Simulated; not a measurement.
# Sn2S3: a trial structure relaxed, part 2 of 4

Where does Sn2S3 go from the start given, Ga3Ni2 type (P-3m1, No. 164)?

DFT PBE, scalar-relativistic, plane waves, PAW. Earlier steps stand in the parts before.

### Step 3. A loose first relaxation (candidate A)

File input.yaml:

```yaml
crystal:
  lattice:
    - [4.8836760053, 0.0, 0.0]
    - [-2.4418380027, 4.2293874844, 0.0]
    - [0.0, 0.0, 5.8965884033]
  atoms:
    - { symbol: Sn, position: [0.3333333333, 0.6666666667, 0.138] }
    - { symbol: Sn, position: [0.6666666667, 0.3333333333, 0.862] }
    - { symbol: S, position: [0.0, 0.0, 0.0] }
    - { symbol: S, position: [0.3333333333, 0.6666666667, 0.625] }
    - { symbol: S, position: [0.6666666667, 0.3333333333, 0.375] }
basis:
  ecutwfc: 420
kpoints:
  mp_grid: { grid: [6, 6, 4] }
hamiltonian:
  xc: pbe
scf:
  occupations: { method: gaussian, width: 0.1 }
  lower_state_search: "off"
output:
  forces: true
  stress: true
  eigenvalues: true
relax:
  adjacent_minimum: "off"
  f_tol: 0.04
  max_steps: 70
  cell: { stress_tol: 0.4 }
```

Run with:

```console
$ dft run input.yaml --threads 1 --pin off --max-ram 2560MiB --backend cpu --events-out ev --progress --plain --runs-dir out
```

What it wrote:

```text
Warning: RAYON_NUM_THREADS=1 ignored (pool sized by the plan → 1); use --threads N
Engine: dft, aarch64-unknown-linux-gnu
Pseudopotentials: kind: paw
Pseudopotential: Sn, paw, valence charge 14, recommended cutoff 420 eV (normal), Sn.paw
Pseudopotential: S, paw, valence charge 6, recommended cutoff 420 eV (normal), S.paw
Functional definition: PBE
  parameter kappa = 0.804
  parameter beta = 0.06672455060314922
  exchange = pbe_x(kappa = kappa, mu = beta*pi^2/3)
  correlation = pbe_c(beta = beta)
Crystal: 5 atoms, lattice volume = 121.794 Å³
Basis set: ecut = 420 eV, 2389 PW (Γ), exchange–correlation on 72×72×80 points (8 copies of the dense FFT grid, shifted against one another)
Bands: 28, of which v1, the nominal top of the filled ones, is band 23 counted from 1 (22 counted from 0)
Symmetry: 12 space group operations
Space group: P-3m1 (ITA 164), of the structure as read, at distance tolerance 5.0e-5 Å
k-points: 24 of 144
Non-local potential: Sn, projectors of the file, l = 0: 2, l = 1: 2, l = 2: 2, l = 3: 2
Non-local potential: S, projectors of the file, l = 0: 2, l = 1: 2, l = 2: 2
PAW form: soft (Blöchl's): semilocal exchange-correlation on the pseudo side does not see the compensation charge
PAW one-centre angular grid: Sn, 590 points (default); XC on 64 Gauss nodes
PAW one-centre angular grid: S, 110 points (default); XC on 64 Gauss nodes
Initial density: superposition of atomic densities (neutral atoms: chi_scale 0, normalization atom), corrected by the library's trained network
Initial wavefunctions: pseudopotential atomic-orbital guess
Functional: x = pbe(κ = 0.804, μ = 0.2195149727645171), c = pbe(β = 0.06672455060314922)
SCF iter   1: F=—  HF=-14753.705671 eV  |F-HF|=—  |Δ(HF+E_count)|=         —  Δρ=1.74e-3  dr2=6.27e-3  ethr=1.77e-3  ⟨swp⟩=6.6  Hψ=3090  notcnv=0
preconditioner: auto → LDOS  [metal: Δε(μ)=0.063 eV  Ē_g=14.633 eV  σ=0.100 eV  W_gap=0.33  n_scr=22 (ndim 8)  ℏωp=22.8 eV  f_vac=0.046  D(μ)=3.44/eV (n_scr^D=22)  β→1.0]
SCF iter   2: F=—  HF=-14753.704422 eV  |F-HF|=—  |Δ(HF+E_count)|=   1.25e-3  Δρ=6.31e-4  dr2=4.39e-4  ethr=1.36e-5  ⟨swp⟩=3.0  Hψ=1505  notcnv=0
SCF iter   3: F=—  HF=-14753.704313 eV  |F-HF|=—  |Δ(HF+E_count)|=   1.08e-4  Δρ=2.45e-4  dr2=9.40e-5  ethr=9.54e-7  ⟨swp⟩=2.0  Hψ=1223  notcnv=0
SCF iter   4: F=—  HF=-14753.704343 eV  |F-HF|=—  |Δ(HF+E_count)|=   2.97e-5  Δρ=6.34e-5  dr2=6.23e-6  ethr=2.04e-7  ⟨swp⟩=2.0  Hψ=1169  notcnv=0
SCF iter   5: F=—  HF=-14753.704342 eV  |F-HF|=—  |Δ(HF+E_count)|=   1.13e-6  Δρ=1.41e-5  dr2=4.69e-7  ethr=1.36e-8  ⟨swp⟩=3.0  Hψ=1272  notcnv=0
SCF iter   6: F=-14753.704342 eV  HF=-14753.704342 eV  |F-HF|=7.08e-9  |Δ(HF+E_count)|=   1.69e-8  Δρ=3.98e-6  dr2=1.55e-8  ethr=2.17e-10  ⟨swp⟩=6.7  Hψ=3115  notcnv=0
SCF 1 converged in 6 iterations: F = -14753.704342 eV  dr2 = 1.55e-8
relax step   1: F+E_penalty+E_count = -14753.70434196 eV  Δ(F+E_penalty+E_count) = +0.000e0 eV  max|allowed force component| = 1.433e0 eV/Å  Δτ_max = 0.0000 Å  P = -2.097 GPa  Ω = 121.794 Å³  (6 SCF iters, dr2 threshold 1.00e-7 eV, accepted)
Crystal: 5 atoms, lattice volume = 118.677 Å³
Basis set: ecut = 420 eV, 2293 PW (Γ), exchange–correlation on 72×72×80 points (8 copies of the dense FFT grid, shifted against one another)
Initial density: handed on by an earlier stage of this run
Initial wavefunctions: those handed on with the density
iter 1 solved again at ethr=3.42e-4 eV; its pass at ethr=3.10e-3 eV (dr2=1.57e-1 eV) is discarded
SCF iter   1: F=—  HF=-14754.437516 eV  |F-HF|=—  |Δ(HF+E_count)|=         —  Δρ=8.87e-3  dr2=1.57e-1  ethr=3.42e-4  ⟨swp⟩=1.0  Hψ=4296  notcnv=0
preconditioner: auto → LDOS  [metal: Δε(μ)=0.061 eV  Ē_g=14.864 eV  σ=0.100 eV  W_gap=0.33  n_scr=22 (ndim 8)  ℏωp=23.1 eV  f_vac=0.039  D(μ)=3.83/eV (n_scr^D=22)  β→1.0]
SCF iter   2: F=—  HF=-14754.428647 eV  |F-HF|=—  |Δ(HF+E_count)|=   8.87e-3  Δρ=4.53e-3  dr2=4.12e-2  ethr=3.41e-4  ⟨swp⟩=2.4  Hψ=1354  notcnv=0
SCF iter   3: F=—  HF=-14754.417660 eV  |F-HF|=—  |Δ(HF+E_count)|=   1.10e-2  Δρ=2.05e-3  dr2=1.24e-2  ethr=8.96e-5  ⟨swp⟩=2.0  Hψ=1345  notcnv=0
SCF iter   4: F=—  HF=-14754.415559 eV  |F-HF|=—  |Δ(HF+E_count)|=   2.10e-3  Δρ=8.50e-4  dr2=2.23e-3  ethr=2.70e-5  ⟨swp⟩=2.0  Hψ=1211  notcnv=0
SCF iter   5: F=—  HF=-14754.415182 eV  |F-HF|=—  |Δ(HF+E_count)|=   3.77e-4  Δρ=2.00e-4  dr2=1.30e-4  ethr=4.85e-6  ⟨swp⟩=2.2  Hψ=1234  notcnv=0
SCF iter   6: F=—  HF=-14754.415197 eV  |F-HF|=—  |Δ(HF+E_count)|=   1.48e-5  Δρ=2.71e-5  dr2=1.91e-6  ethr=2.83e-7  ⟨swp⟩=2.8  Hψ=1269  notcnv=0
SCF iter   7: F=-14754.415197 eV  HF=-14754.415197 eV  |F-HF|=4.48e-9  |Δ(HF+E_count)|=   3.47e-7  Δρ=6.39e-6  dr2=4.66e-8  ethr=1.09e-9  ⟨swp⟩=7.0  Hψ=3151  notcnv=0
SCF 2 converged in 7 iterations: F = -14754.415197 eV  dr2 = 4.66e-8
relax step   2: F+E_penalty+E_count = -14754.41519659 eV  Δ(F+E_penalty+E_count) = -7.109e-1 eV  max|allowed force component| = 1.124e0 eV/Å  Δτ_max = 0.1990 Å  P = -2.055 GPa  Ω = 118.677 Å³  energy of the carried Pulay correction = +4.529e-4 eV  (7 SCF iters, dr2 threshold 5.00e-7 eV, accepted)
Crystal: 5 atoms, lattice volume = 114.695 Å³
Basis set: ecut = 420 eV, 2221 PW (Γ), exchange–correlation on 72×72×80 points (8 copies of the dense FFT grid, shifted against one another)
iter 1 solved again at ethr=1.75e-4 eV; its pass at ethr=3.10e-3 eV (dr2=8.04e-2 eV) is discarded
SCF iter   1: F=—  HF=-14754.970854 eV  |F-HF|=—  |Δ(HF+E_count)|=         —  Δρ=8.74e-3  dr2=8.11e-2  ethr=1.75e-4  ⟨swp⟩=1.2  Hψ=3979  notcnv=0
preconditioner: auto → LDOS  [metal: Δε(μ)=0.025 eV  Ē_g=15.151 eV  σ=0.100 eV  W_gap=0.14  n_scr=22 (ndim 8)  ℏωp=23.5 eV  f_vac=0.035  D(μ)=3.03/eV (n_scr^D=22)  β→1.0]
SCF iter   2: F=—  HF=-14754.969114 eV  |F-HF|=—  |Δ(HF+E_count)|=   1.74e-3  Δρ=4.91e-3  dr2=5.14e-2  ethr=1.75e-4  ⟨swp⟩=2.4  Hψ=1357  notcnv=0
SCF iter   3: F=—  HF=-14754.954370 eV  |F-HF|=—  |Δ(HF+E_count)|=   1.47e-2  Δρ=1.46e-3  dr2=5.40e-3  ethr=1.12e-4  ⟨swp⟩=2.0  Hψ=1343  notcnv=0
SCF iter   4: F=—  HF=-14754.953225 eV  |F-HF|=—  |Δ(HF+E_count)|=   1.14e-3  Δρ=3.68e-4  dr2=4.05e-4  ethr=1.17e-5  ⟨swp⟩=2.7  Hψ=1281  notcnv=0
SCF iter   5: F=—  HF=-14754.953174 eV  |F-HF|=—  |Δ(HF+E_count)|=   5.12e-5  Δρ=1.14e-4  dr2=4.24e-5  ethr=8.80e-7  ⟨swp⟩=2.6  Hψ=1257  notcnv=0
SCF iter   6: F=—  HF=-14754.953167 eV  |F-HF|=—  |Δ(HF+E_count)|=   7.30e-6  Δρ=3.05e-5  dr2=2.51e-6  ethr=9.22e-8  ⟨swp⟩=2.2  Hψ=940  notcnv=0
SCF iter   7: F=-14754.953166 eV  HF=-14754.953166 eV  |F-HF|=3.49e-10  |Δ(HF+E_count)|=   3.52e-7  Δρ=6.29e-6  dr2=5.17e-8  ethr=1.09e-9  ⟨swp⟩=7.1  Hψ=3229  notcnv=0
SCF 3 converged in 7 iterations: F = -14754.953166 eV  dr2 = 5.17e-8
relax step   3: F+E_penalty+E_count = -14754.95316641 eV  Δ(F+E_penalty+E_count) = -5.380e-1 eV  max|allowed force component| = 5.859e-1 eV/Å  Δτ_max = 0.1949 Å  P = -0.828 GPa  Ω = 114.695 Å³  energy of the carried Pulay correction = +1.049e-3 eV  (7 SCF iters, dr2 threshold 5.00e-7 eV, accepted)
[... from here on, the SCF cycles and remarks between the steps are left out ...]
relax step   4: F+E_penalty+E_count = -14755.18486623 eV  Δ(F+E_penalty+E_count) = -2.317e-1 eV  max|allowed force component| = 5.055e-2 eV/Å  Δτ_max = 0.1337 Å  P = +0.051 GPa  Ω = 113.630 Å³  energy of the carried Pulay correction = +1.212e-3 eV  (6 SCF iters, dr2 threshold 5.00e-7 eV, accepted)
relax step   5: F+E_penalty+E_count = -14755.30011877 eV  Δ(F+E_penalty+E_count) = -1.153e-1 eV  max|allowed force component| = 3.123e-1 eV/Å  Δτ_max = 0.0497 Å  P = +0.728 GPa  Ω = 113.383 Å³  energy of the carried Pulay correction = +1.249e-3 eV  (6 SCF iters, dr2 threshold 5.00e-7 eV, accepted)
relax step   6: F+E_penalty+E_count = -14755.42520654 eV  Δ(F+E_penalty+E_count) = -1.251e-1 eV  max|allowed force component| = 3.139e-1 eV/Å  Δτ_max = 0.0331 Å  P = +0.258 GPa  Ω = 114.310 Å³  energy of the carried Pulay correction = +1.108e-3 eV  (6 SCF iters, dr2 threshold 5.00e-7 eV, accepted)
relax step   7: F+E_penalty+E_count = -14755.58521661 eV  Δ(F+E_penalty+E_count) = -1.600e-1 eV  max|allowed force component| = 1.569e-1 eV/Å  Δτ_max = 0.0706 Å  P = +0.487 GPa  Ω = 113.345 Å³  energy of the carried Pulay correction = +1.255e-3 eV  (6 SCF iters, dr2 threshold 5.00e-7 eV, accepted)
relax step   8: F+E_penalty+E_count = -14755.74584209 eV  Δ(F+E_penalty+E_count) = -1.606e-1 eV  max|allowed force component| = 1.606e-1 eV/Å  Δτ_max = 0.0676 Å  P = +1.118 GPa  Ω = 112.919 Å³  energy of the carried Pulay correction = +1.321e-3 eV  (6 SCF iters, dr2 threshold 5.00e-7 eV, accepted)
relax step   9: F+E_penalty+E_count = -14755.86775494 eV  Δ(F+E_penalty+E_count) = -1.219e-1 eV  max|allowed force component| = 2.763e-1 eV/Å  Δτ_max = 0.0481 Å  P = +0.592 GPa  Ω = 112.588 Å³  energy of the carried Pulay correction = +1.372e-3 eV  (6 SCF iters, dr2 threshold 5.00e-7 eV, accepted)
relax step  10: F+E_penalty+E_count = -14755.94026615 eV  Δ(F+E_penalty+E_count) = -7.251e-2 eV  max|allowed force component| = 2.307e-1 eV/Å  Δτ_max = 0.0341 Å  P = +0.548 GPa  Ω = 113.432 Å³  energy of the carried Pulay correction = +1.242e-3 eV  (5 SCF iters, dr2 threshold 5.00e-7 eV, accepted)
relax step  11: F+E_penalty+E_count = -14755.52406896 eV  Δ(F+E_penalty+E_count) = +4.162e-1 eV  max|allowed force component| = 1.591e0 eV/Å  Δτ_max = 0.1917 Å  P = +4.158 GPa  Ω = 110.291 Å³  energy of the carried Pulay correction = +1.732e-3 eV  (7 SCF iters, dr2 threshold 5.00e-7 eV, rejected (line search))
relax step  12: F+E_penalty+E_count = -14755.94654061 eV  Δ(F+E_penalty+E_count) = -6.274e-3 eV  max|allowed force component| = 4.256e-2 eV/Å  Δτ_max = 0.0261 Å  P = -0.658 GPa  Ω = 114.639 Å³  energy of the carried Pulay correction = +1.057e-3 eV  (8 SCF iters, accepted)
relax step  13: F+E_penalty+E_count = -14755.94961532 eV  Δ(F+E_penalty+E_count) = -3.075e-3 eV  max|allowed force component| = 4.984e-3 eV/Å  Δτ_max = 0.0035 Å  P = -0.002 GPa  Ω = 113.814 Å³  energy of the carried Pulay correction = +1.183e-3 eV  (4 SCF iters, dr2 threshold 5.00e-7 eV, accepted)
relax step  14: F+E_penalty+E_count = -14756.11747503 eV  Δ(F+E_penalty+E_count) = -1.679e-1 eV  max|allowed force component| = 5.512e-3 eV/Å  Δτ_max = 0.0000 Å  P = +1.605 GPa  Ω = 113.814 Å³  stress off target by 4.67e0 GPa  SCF on the basis re-selected at this cell (its energy is not comparable with the rows above)  (7 SCF iters)
relax step  15: F+E_penalty+E_count = -14756.19896874 eV  Δ(F+E_penalty+E_count) = -8.149e-2 eV  max|allowed force component| = 2.175e-2 eV/Å  Δτ_max = 0.0059 Å  P = +1.475 GPa  Ω = 114.475 Å³  energy of the carried Pulay correction = -9.964e-5 eV  (5 SCF iters, dr2 threshold 5.00e-7 eV, accepted)
relax step  16: F+E_penalty+E_count = -14756.27623083 eV  Δ(F+E_penalty+E_count) = -7.726e-2 eV  max|allowed force component| = 3.731e-2 eV/Å  Δτ_max = 0.0355 Å  P = +0.563 GPa  Ω = 117.654 Å³  energy of the carried Pulay correction = -7.436e-4 eV  (6 SCF iters, dr2 threshold 5.00e-7 eV, accepted)
relax step  17: F+E_penalty+E_count = -14756.32576524 eV  Δ(F+E_penalty+E_count) = -4.953e-2 eV  max|allowed force component| = 1.102e-1 eV/Å  Δτ_max = 0.0130 Å  P = +0.316 GPa  Ω = 118.861 Å³  energy of the carried Pulay correction = -9.395e-4 eV  (5 SCF iters, dr2 threshold 5.00e-7 eV, accepted)
relax step  18: F+E_penalty+E_count = -14756.34612522 eV  Δ(F+E_penalty+E_count) = -2.036e-2 eV  max|allowed force component| = 1.469e-1 eV/Å  Δτ_max = 0.0621 Å  P = +0.444 GPa  Ω = 122.059 Å³  energy of the carried Pulay correction = -1.559e-3 eV  (5 SCF iters, dr2 threshold 5.00e-7 eV, accepted)
relax step  19: F+E_penalty+E_count = -14756.35706014 eV  Δ(F+E_penalty+E_count) = -1.093e-2 eV  max|allowed force component| = 3.105e-2 eV/Å  Δτ_max = 0.0092 Å  P = -0.129 GPa  Ω = 123.390 Å³  energy of the carried Pulay correction = -1.780e-3 eV  (5 SCF iters, dr2 threshold 5.00e-7 eV, accepted)
Basis set: ecut = 420 eV, 2419 PW (Γ), exchange–correlation on 54×54×128 points (8 copies of the dense FFT grid, shifted against one another)
iter 1 solved again at ethr=2.99e-7 eV; its pass at ethr=3.10e-3 eV (dr2=1.37e-4 eV) is discarded
SCF iter   1: F=—  HF=-14756.366402 eV  |F-HF|=—  |Δ(HF+E_count)|=         —  Δρ=2.00e-4  dr2=6.89e-6  ethr=2.99e-7  ⟨swp⟩=3.1  Hψ=4786  notcnv=0
preconditioner: auto → LDOS  [insulator: Δε(μ)=0.116 eV  Ē_g=15.608 eV  σ=0.100 eV  W_gap=0.58  n_scr=36 (ndim 8)  ℏωp=22.7 eV  f_vac=0.042  D(μ)=2.17/eV (n_scr^D=4)  ε∞_Penn≈3.1  β→1.0]
SCF iter   2: F=—  HF=-14756.366423 eV  |F-HF|=—  |Δ(HF+E_count)|=   2.06e-5  Δρ=2.24e-5  dr2=5.17e-7  ethr=1.50e-8  ⟨swp⟩=2.0  Hψ=1227  notcnv=0
SCF iter   3: F=—  HF=-14756.366423 eV  |F-HF|=—  |Δ(HF+E_count)|=   7.60e-7  Δρ=1.12e-5  dr2=2.01e-7  ethr=1.12e-9  ⟨swp⟩=2.0  Hψ=1228  notcnv=0
SCF iter   4: F=—  HF=-14756.366423 eV  |F-HF|=—  |Δ(HF+E_count)|=   6.52e-8  Δρ=4.26e-6  dr2=2.26e-8  ethr=4.38e-10  ⟨swp⟩=2.1  Hψ=1133  notcnv=0
SCF iter   5: F=-14756.366423 eV  HF=-14756.366423 eV  |F-HF|=1.36e-9  |Δ(HF+E_count)|=   1.09e-8  Δρ=7.64e-7  dr2=1.33e-9  ethr=6.96e-12  ⟨swp⟩=4.3  Hψ=3071  notcnv=0
SCF 20 converged in 5 iterations: F = -14756.366423 eV  dr2 = 1.33e-9
relax step  20: F+E_penalty+E_count = -14756.36642329 eV  Δ(F+E_penalty+E_count) = -9.363e-3 eV  max|allowed force component| = 3.314e-2 eV/Å  Δτ_max = 0.0000 Å  P = -0.045 GPa  Ω = 123.390 Å³  stress off target by 1.46e-1 GPa  SCF on the basis re-selected at this cell (its energy is not comparable with the rows above)  (5 SCF iters)
basis re-selected at this cell: Δ(F+E_penalty+E_count) = -9.363e-3 eV, ΔP = +0.084 GPa vs the last step (what re-selecting the basis moved, of the pressure what is left beyond the Pulay correction that the steps carried, after the strain that the cell walked since its last selection, with what the two solves' SCF thresholds leave and, on support functions, any second-order correction that the steps lacked; it is no measure of the basis error at this ecutwfc). The dense FFT grid was sized anew with the basis: this SCF ran on 27×27×64 points, the steps before it on 30×30×54, so part of this shift can come from that change (see relax.cell in the input reference). This SCF's stress stands 1.46e-1 GPa from its target on what of the cell is left free (relax.cell.stress_tol is 4.00e-1 GPa) and its largest allowed force component is 3.31e-2 eV/Å (relax.f_tol is 4.00e-2 eV/Å): within both
SCF converged after 5 iterations
Free energy (F): -14756.366423 eV
Harris-Foulkes:  -14756.366423 eV  (|F-HF|=1.36e-9)
Internal energy: -14756.355596 eV  (E = F + TS)
E sigma→0 (E₀):  -14756.361010 eV
Entropy (-TS):   -0.010828 eV (-2.166 meV/atom)
Fermi energy:    7.438715 eV
--- Per-component energies (eV) ---
  E_band       = -250.698018
  E_kinetic    = 689.632338
  E_local      = -3054.524140  (includes V_loc(G=0)·N_el)
  E_nonlocal   = 22.248163
  E_hartree    = 1635.721535
  E_xc         = -1054.383659
  E_vxc        = -451.664167  (∫ρ·V_xc dr)
  E_paw        = -10075.218293  (= ΣΔE_a)
  E_vpaw       = -727.831047  (= ΣTr[D̂ρ^β])
  E_aug_tail   = 0.000004  (compensation charges beyond the density's cutoff)
  E_ewald      = -2919.831543
  E_smearing   = -0.010828  (= −TS)
  E_closure    = -0.000000  (closes the sum)
  Σ components = -14756.366423   (vs F -14756.366423, Δ=0.00e0)
--- Forces (eV/Å), atoms counted from 1 ---
  atom   1  Sn     0.00000000     0.00000000     0.00460802
  atom   2  Sn     0.00000000     0.00000000    -0.00460802
  atom   3  S      0.00000000     0.00000000     0.00000000
  atom   4  S      0.00000000     0.00000000     0.03314475
  atom   5  S     -0.00000000    -0.00000000    -0.03314475
  max |Σ_I F_I| component: 6.94e-18 eV/Å
--- Stress (GPa, compression-positive) ---
       -0.140896      -0.000000       0.000000
        0.000000      -0.140896      -0.000000
        0.000000      -0.000000       0.145687
  P = ⅓ Tr σ = -0.0454 GPa (-0.454 kbar)
--- Band table (eV; the first three rows and the last of 24) ---
  k-point 0: bands = ["-14.4129", "-14.4129", "-14.4075", "-14.4075", "-14.3946", "-14.3915", "-14.3820", "-14.3820", "-14.3734", "-14.3734", "-7.0431", "-6.1424", "-5.6283", "0.1778", "1.8967", "4.8915", "4.8915", "5.1985", "5.1985", "5.3911", "5.3911", "5.6177", "6.1859", "7.9986", "8.5336", "10.0367", "10.0367", "10.8303"]
  k-point 1: bands = ["-14.4129", "-14.4129", "-14.4075", "-14.4075", "-14.3946", "-14.3915", "-14.3820", "-14.3820", "-14.3735", "-14.3735", "-7.0218", "-6.2333", "-5.5467", "0.0636", "2.1069", "4.8848", "4.8848", "5.1182", "5.2300", "5.2300", "5.3654", "5.3654", "6.7309", "7.8496", "8.5121", "10.0140", "10.0140", "10.9295"]
  k-point 2: bands = ["-14.4129", "-14.4129", "-14.4075", "-14.4075", "-14.3946", "-14.3916", "-14.3820", "-14.3820", "-14.3735", "-14.3735", "-6.9979", "-6.3112", "-5.4806", "-0.0356", "2.3215", "4.7877", "4.8787", "4.8787", "5.2921", "5.2921", "5.3086", "5.3086", "7.2762", "7.5080", "8.4966", "9.9925", "9.9925", "11.0345"]
  k-point 23: bands = ["-14.4286", "-14.4286", "-14.4267", "-14.4006", "-14.3793", "-14.3793", "-14.3767", "-14.3729", "-14.3650", "-14.3650", "-5.4672", "-5.0586", "-5.0586", "-0.4701", "-0.4701", "1.9585", "2.7113", "2.7113", "3.3080", "4.3865", "4.3865", "4.8511", "7.5708", "7.5708", "10.7354", "11.3582", "11.3582", "12.0788"]
--- Relaxed structure (18 steps of the walk, 17 accepted, 2 SCFs on fresh bases) ---
  F+E_penalty+E_count = -14756.36642329 eV   max|allowed force component| = 3.314e-2 eV/Å   (the final SCF, on the basis selected at the relaxed cell)
  cell:  # Å, volume = 123.3904 Å³
    - [3.919496882825506, 2.3168118419354723e-11, 1.1752306322676705e-16]
    - [-1.9597484414328175, 3.394383870569224, -5.876153161278185e-17]
    - [1.4189826085814302e-16, 1.6776236350011215e-27, 9.274490149604597]
  atoms:
    - { symbol: Sn, position: [0.33333333333333337, 0.6666666666666665, 0.18511980414872178] }
    - { symbol: Sn, position: [0.6666666666666667, 0.33333333333333337, 0.8148801958512782] }
    - { symbol: S, position: [-4.877224718388797e-34, -3.5366955514092705e-34, -9.414113286284534e-19] }
    - { symbol: S, position: [0.33333333333333337, 0.6666666666666665, 0.6683256047086137] }
    - { symbol: S, position: [0.6666666666666667, 0.33333333333333337, 0.33167439529138637] }
```

Wall time 1.8 min (1 thread of Arm Neoverse V1, shared host); peak memory 0.4 GiB.

Step by step:

| step | E - E(step 1) (eV/cell) | largest force component (eV/Å) | pressure (GPa) | volume (Å³) |
| --- | --- | --- | --- | --- |
| 1 | 0.0000 | 1.4326 | -2.10 | 121.79 |
| 2 | -0.7109 | 1.1240 | -2.06 | 118.68 |
| 3 | -1.2488 | 0.5859 | -0.83 | 114.69 |
| 4 | -1.4805 | 0.0506 | 0.05 | 113.63 |
| 5 | -1.5958 | 0.3123 | 0.73 | 113.38 |
| 6 | -1.7209 | 0.3139 | 0.26 | 114.31 |
| 7 | -1.8809 | 0.1569 | 0.49 | 113.35 |
| 8 | -2.0415 | 0.1606 | 1.12 | 112.92 |
| 9 | -2.1634 | 0.2763 | 0.59 | 112.59 |
| 10 | -2.2359 | 0.2307 | 0.55 | 113.43 |
| 11 | -1.8197 | 1.5914 | 4.16 | 110.29 |
| 12 | -2.2422 | 0.0426 | -0.66 | 114.64 |
| 13 | -2.2453 | 0.0050 | 0.00 | 113.81 |
| 14 | -2.4131 | 0.0055 | 1.60 | 113.81 |
| 15 | -2.4946 | 0.0218 | 1.48 | 114.48 |
| 16 | -2.5719 | 0.0373 | 0.56 | 117.65 |
| 17 | -2.6214 | 0.1102 | 0.32 | 118.86 |
| 18 | -2.6418 | 0.1469 | 0.44 | 122.06 |
| 19 | -2.6527 | 0.0311 | -0.13 | 123.39 |
| 20 | -2.6621 | 0.0331 | -0.05 | 123.39 |

Step 1 is the start. Steps 14, 20 each repeat the geometry before them on a plane-wave basis chosen anew, so the energy can jump there without any move. Step 11 was tried and not accepted.

|  | before | after | change |
| --- | --- | --- | --- |
| a (Å) | 4.884 | 3.919 | -19.7 % |
| b (Å) | 4.884 | 3.919 | -19.7 % |
| c (Å) | 5.897 | 9.274 | +57.3 % |
| volume (Å³/atom) | 24.36 | 24.68 | +1.3 % |
| shortest distance (Å) | 2.872 | 2.640 | -8.1 % |
| space group (0.01 Å) | P-3m1 | P-3m1 | same |

Forces and stress were held to the start's 12 operations: a distortion of lower symmetry was not tested.

(Part 2 of 4 ends here.)
